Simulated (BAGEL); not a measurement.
**GaCl (SMILES [Cl][Ga]): NEVPT2(10,8)/cc-pVTZ (density fitting with cc-pvqz-jkfit)**

Aim: the vertical singlet–triplet gap of GaCl at NEVPT2(10,8)/cc-pVTZ (density fitting with cc-pvqz-jkfit), from 2 runs. 

The calculation is run with BAGEL 1.2.2.

### 1 The system as given

GaCl has 2 atoms, charge 0, and is taken as a singlet. As SMILES, `[Cl][Ga]`. Geometry: a GFN2-xTB relaxation, a rough one for these elements and not checked as a minimum.

Bond lengths: Cl1–Ga2 2.169 Å.

### 2 The energy at NEVPT2(10,8)/cc-pVTZ (density fitting with cc-pvqz-jkfit)

job.json

```json
{ "bagel" : [

{
  "title" : "molecule",
  "basis" : "cc-pvtz.json",
  "df_basis" : "cc-pvqz-jkfit",
  "angstrom" : "true",
  "geometry" : [
    { "atom" : "Cl", "xyz" : [    0.000000,    0.000000,    0.000000 ] },
    { "atom" : "Ga", "xyz" : [    0.000000,    0.000000,    2.168600 ] }
  ]
},
{
  "title" : "hf",
  "charge" : 0
},
{
  "title" : "casscf",
  "nstate" : 1,
  "nact" : 8,
  "nclosed" : 19,
  "charge" : 0,
  "maxiter" : 200,
  "natocc" : "true"
},
{
  "title" : "nevpt2",
  "nstate" : 1,
  "nact" : 8,
  "nclosed" : 19,
  "charge" : 0,
  "maxiter" : 200,
  "natocc" : "true",
  "ncore" : 14
},
{
  "title" : "print",
  "file" : "orbitals.molden",
  "orbitals" : "true"
}

]}
```

The basis set cc-pVTZ is read from a file made from the Basis Set Exchange's data (not shown).

Started as:

```bash
$ BAGEL_NUM_THREADS=1 BAGEL job.json > job.out
```

What it wrote:

```text
* using 1 threads per process

  ===============================================================
  ===============================================================

  *** Geometry ***

  { "atom" : "Cl", "xyz" : [      0.000000,      0.000000,      0.000000 ] },
  { "atom" : "Ga", "xyz" : [      0.000000,      0.000000,      4.098060 ] },

  Number of auxiliary basis functions:      366

  Since a DF basis is specified, we compute 2- and 3-index integrals:
    o Being stored without compression. Storage requirement is 0.017 GB

  Number of basis functions:       77
  Number of electrons      :       48

    * METHOD: MOLECULE                             0.18

  *** RHF ***

  === Nuclear Repulsion ===
   128.5974315333

      * DIIS with orbital gradients will be used.

  === RHF iteration (cc-pvtz.json) ===
      0      -2382.83118689          0.00948752           0.04
      1      -2382.87079375          0.00427549           0.04
      2      -2382.87854240          0.00070424           0.04
      3      -2382.87900646          0.00016589           0.04
      4      -2382.87903029          0.00007281           0.04
      5      -2382.87903419          0.00001946           0.04
      6      -2382.87903449          0.00000373           0.04
      7      -2382.87903449          0.00000114           0.05
      8      -2382.87903449          0.00000029           0.04
      9      -2382.87903449          0.00000006           0.04
     10      -2382.87903449          0.00000002           0.04
     11      -2382.87903449          0.00000001           0.04
    * SCF iteration converged.

    * Permanent dipole moment:
           (    0.000000,    -0.000000,    -0.789655) a.u.

    * METHOD: HF                                   0.66

  ---------------------------
      CASSCF calculation
  ---------------------------

    * nstate   :      1
    * nclosed  :     19
    * nact     :      8
    * nvirt    :     50
  === CASSCF iteration (cc-pvtz.json) ===

    * Using the second-order algorithm

      0  0     -2382.89243918     1.04e-03      0.04

      1  0     -2382.91323218     7.36e-04      0.21

      2  0     -2382.91776370     3.21e-04      0.20

      3  0     -2382.91854938     1.57e-04      0.22

      4  0     -2382.91893682     1.28e-04      0.23

      5  0     -2382.91924209     1.29e-04      0.21

      6  0     -2382.91950332     1.19e-04      0.22

      7  0     -2382.91968579     9.79e-05      0.21

      8  0     -2382.91978579     7.36e-05      0.21

      9  0     -2382.91983149     5.24e-05      0.21

     10  0     -2382.91985042     3.60e-05      0.22

     11  0     -2382.91985798     2.41e-05      0.21

     12  0     -2382.91986100     1.60e-05      0.27

     13  0     -2382.91986221     1.05e-05      0.24

     14  0     -2382.91986270     6.82e-06      0.22

     15  0     -2382.91986290     4.43e-06      0.25

     16  0     -2382.91986299     2.87e-06      0.23

     17  0     -2382.91986302     1.85e-06      0.23

     18  0     -2382.91986304     1.19e-06      0.23

     19  0     -2382.91986304     7.69e-07      0.27

     20  0     -2382.91986304     4.95e-07      0.27

     21  0     -2382.91986304     3.18e-07      0.25

     22  0     -2382.91986304     2.05e-07      0.24

     23  0     -2382.91986305     1.32e-07      0.23

     24  0     -2382.91986305     8.45e-08      0.25

     25  0     -2382.91986305     5.43e-08      0.29

     26  0     -2382.91986305     3.48e-08      0.22

     27  0     -2382.91986305     2.24e-08      0.21

     28  0     -2382.91986305     1.44e-08      0.21

     29  0     -2382.91986305     9.23e-09      0.22

    * Second-order optimization converged. *

     guess   0:   closed 11111...             open ........

  === FCI iteration ===

      0  0     -2382.87829837     3.52e-03      0.00
      1  0     -2382.91778042     1.02e-03      0.00
      2  0     -2382.91968047     3.16e-04      0.00
      3  0     -2382.91985245     7.19e-05      0.00
      4  0     -2382.91986248     1.78e-05      0.00
      5  0     -2382.91986300     4.95e-06      0.00
      6  0     -2382.91986304     1.10e-06      0.00
      7  0     -2382.91986305     2.02e-07      0.00
      8  0     -2382.91986305     3.81e-08      0.00
      9  0     -2382.91986305     7.95e-09      0.00
     10  0     -2382.91986305     1.47e-09      0.00
     11  0     -2382.91986305     2.81e-10      0.00
     12  0 *   -2382.91986305     5.76e-11      0.00

     * ci vector, state   0, <S^2> = 0.0000
       22222...    -0.9719256433
       2222.2..     0.1470159374
       2222..2.     0.1470159374
       222.2..2     0.0702722030

    * METHOD: CASSCF                               6.82

    * freezing 14 orbitals

  === DF-NEVPT2 calculation ===

    * 3-index integral transformation done
    * assembly done

      NEVPT2 correlation energy:   -0.2553692512      0.10

          (+0)     -0.0513529690
          (+0)'    -0.0069807676
          (+1)     -0.0031801895
          (+1)'    -0.0014278293
          (+2)     -0.0003461207
          (-1)     -0.0103917527
          (-1)'    -0.0480841030
          (-2)     -0.1336055193

      NEVPT2 total energy:       -2383.1752322964

    * METHOD: NEVPT2                               5.77

    * METHOD: PRINT                                0.02

  ===============================================================
```

It took 14 s on 1 thread of AMD EPYC 7B13 (Zen 3), shared host; peak memory 0.54 GiB.

### 3 The triplet, same level

job.json

```json
{ "bagel" : [

{
  "title" : "molecule",
  "basis" : "cc-pvtz.json",
  "df_basis" : "cc-pvqz-jkfit",
  "angstrom" : true,
  "geometry" : [
    { "atom" : "Cl", "xyz" : [    0.000000,    0.000000,    0.000000 ] },
    { "atom" : "Ga", "xyz" : [    0.000000,    0.000000,    2.168600 ] }
  ]
},
{ "title" : "hf" },
{ "title" : "casscf", "nstate" : 1, "nact" : 8, "nclosed" : 19, "nspin" : 2, "maxiter" : 200, "natocc" : true },
{ "title" : "nevpt2", "nstate" : 1, "nact" : 8, "nclosed" : 19, "nspin" : 2, "maxiter" : 200, "natocc" : true, "ncore" : 14 },
{ "title" : "print", "file" : "orbitals.molden", "orbitals" : true }

]}
```

The basis set cc-pVTZ is read from a file made from the Basis Set Exchange's data (not shown).

Started as:

```bash
$ BAGEL_NUM_THREADS=1 BAGEL job.json > job.out
```

What it wrote:

```text
* using 1 threads per process

  ===============================================================
  ===============================================================

  *** Geometry ***

  { "atom" : "Cl", "xyz" : [      0.000000,      0.000000,      0.000000 ] },
  { "atom" : "Ga", "xyz" : [      0.000000,      0.000000,      4.098060 ] },

  Number of auxiliary basis functions:      366

  Since a DF basis is specified, we compute 2- and 3-index integrals:
    o Being stored without compression. Storage requirement is 0.017 GB

  Number of basis functions:       77
  Number of electrons      :       48

    * METHOD: MOLECULE                             0.18

  *** RHF ***

  === Nuclear Repulsion ===
   128.5974315333

      * DIIS with orbital gradients will be used.

  === RHF iteration (cc-pvtz.json) ===
      0      -2382.83118689          0.00948752           0.05
      1      -2382.87079375          0.00427549           0.04
      2      -2382.87854240          0.00070424           0.04
      3      -2382.87900646          0.00016589           0.04
      4      -2382.87903029          0.00007281           0.04
      5      -2382.87903419          0.00001946           0.04
      6      -2382.87903449          0.00000373           0.04
      7      -2382.87903449          0.00000114           0.04
      8      -2382.87903449          0.00000029           0.04
      9      -2382.87903449          0.00000006           0.04
     10      -2382.87903449          0.00000002           0.04
     11      -2382.87903449          0.00000001           0.04
    * SCF iteration converged.

    * Permanent dipole moment:
           (    0.000000,    -0.000000,    -0.789655) a.u.

    * METHOD: HF                                   0.68

  ---------------------------
      CASSCF calculation
  ---------------------------

    * nstate   :      1
    * nclosed  :     19
    * nact     :      8
    * nvirt    :     50
  === CASSCF iteration (cc-pvtz.json) ===

    * Using the second-order algorithm

      0  0     -2382.76122960     6.76e-03      0.04

      1  0     -2382.79002411     6.53e-04      0.24

      2  0     -2382.80681933     7.43e-04      0.23

      3  0     -2382.81111779     4.62e-04      0.23

      4  0     -2382.81406497     4.91e-04      0.24

      5  0     -2382.81543070     3.53e-04      0.27

      6  0     -2382.81580168     2.08e-04      0.23

      7  0     -2382.81589406     1.10e-04      0.25

      8  0     -2382.81592091     5.69e-05      0.24

      9  0     -2382.81593020     3.09e-05      0.26

     10  0     -2382.81593376     1.78e-05      0.23

     11  0     -2382.81593518     1.07e-05      0.25

     12  0     -2382.81593577     6.64e-06      0.23

     13  0     -2382.81593601     4.19e-06      0.80

     14  0     -2382.81593611     2.67e-06      0.26

     15  0     -2382.81593615     1.71e-06      0.28

     16  0     -2382.81593617     1.10e-06      0.25

     17  0     -2382.81593617     7.06e-07      0.27

     18  0     -2382.81593618     4.55e-07      0.27

     19  0     -2382.81593618     2.93e-07      0.28

     20  0     -2382.81593618     1.89e-07      0.28

     21  0     -2382.81593618     1.22e-07      0.27

     22  0     -2382.81593618     7.86e-08      0.28

     23  0     -2382.81593618     5.07e-08      0.26

     24  0     -2382.81593618     3.27e-08      0.25

     25  0     -2382.81593618     2.11e-08      0.27

     26  0     -2382.81593618     1.36e-08      0.24

     27  0     -2382.81593618     8.79e-09      0.23

    * Second-order optimization converged. *

     guess   0:   closed 1111....             open ....11..

  === FCI iteration ===

      0  0     -2382.78074424     5.53e-03      0.00
      1  0     -2382.81487265     1.11e-03      0.00
      2  0     -2382.81586317     2.75e-04      0.00
      3  0     -2382.81593163     5.95e-05      0.00
      4  0     -2382.81593584     1.77e-05      0.00
      5  0     -2382.81593615     4.53e-06      0.00
      6  0     -2382.81593618     1.23e-06      0.00
      7  0     -2382.81593618     3.51e-07      0.00
      8  0     -2382.81593618     7.76e-08      0.00
      9  0     -2382.81593618     2.02e-08      0.00
     10  0     -2382.81593618     5.74e-09      0.00
     11  0     -2382.81593618     1.17e-09      0.00
     12  0     -2382.81593618     2.43e-10      0.00
     13  0 *   -2382.81593618     4.29e-11      0.00

     * ci vector, state   0, <S^2> = 2.0000
       2222aa..    -0.9892720473
       222.aa2.     0.0588117539
       22.2aa.2     0.0514213084

    * METHOD: CASSCF                               7.54

    * freezing 14 orbitals

  === DF-NEVPT2 calculation ===

    * 3-index integral transformation done
    * assembly done

      NEVPT2 correlation energy:   -0.2355844895      0.08

          (+0)     -0.0512350552
          (+0)'    -0.0040613156
          (+1)     -0.0023017328
          (+1)'    -0.0001645633
          (+2)     -0.0000543425
          (-1)     -0.0125501461
          (-1)'    -0.0502879507
          (-2)     -0.1149293833

      NEVPT2 total energy:       -2383.0515206668

    * METHOD: NEVPT2                               7.14

    * METHOD: PRINT                                0.02

  ===============================================================
```

Wall time 16 s (1 thread of AMD EPYC 7B13 (Zen 3), shared host); peak memory 0.51 GiB.

### 4 Outcome

Level: NEVPT2(10,8)/cc-pVTZ (density fitting with cc-pvqz-jkfit), 14 core orbitals frozen.

| quantity | value |
| --- | --- |
| singlet: total energy | -2383.17523 Eh |
| triplet: total energy | -2383.05152 Eh |
| vertical energy of the triplet above the singlet | 3.366 eV |

**Reading.** At this shape the triplet lies 3.37 eV (325 kJ/mol) above the singlet.
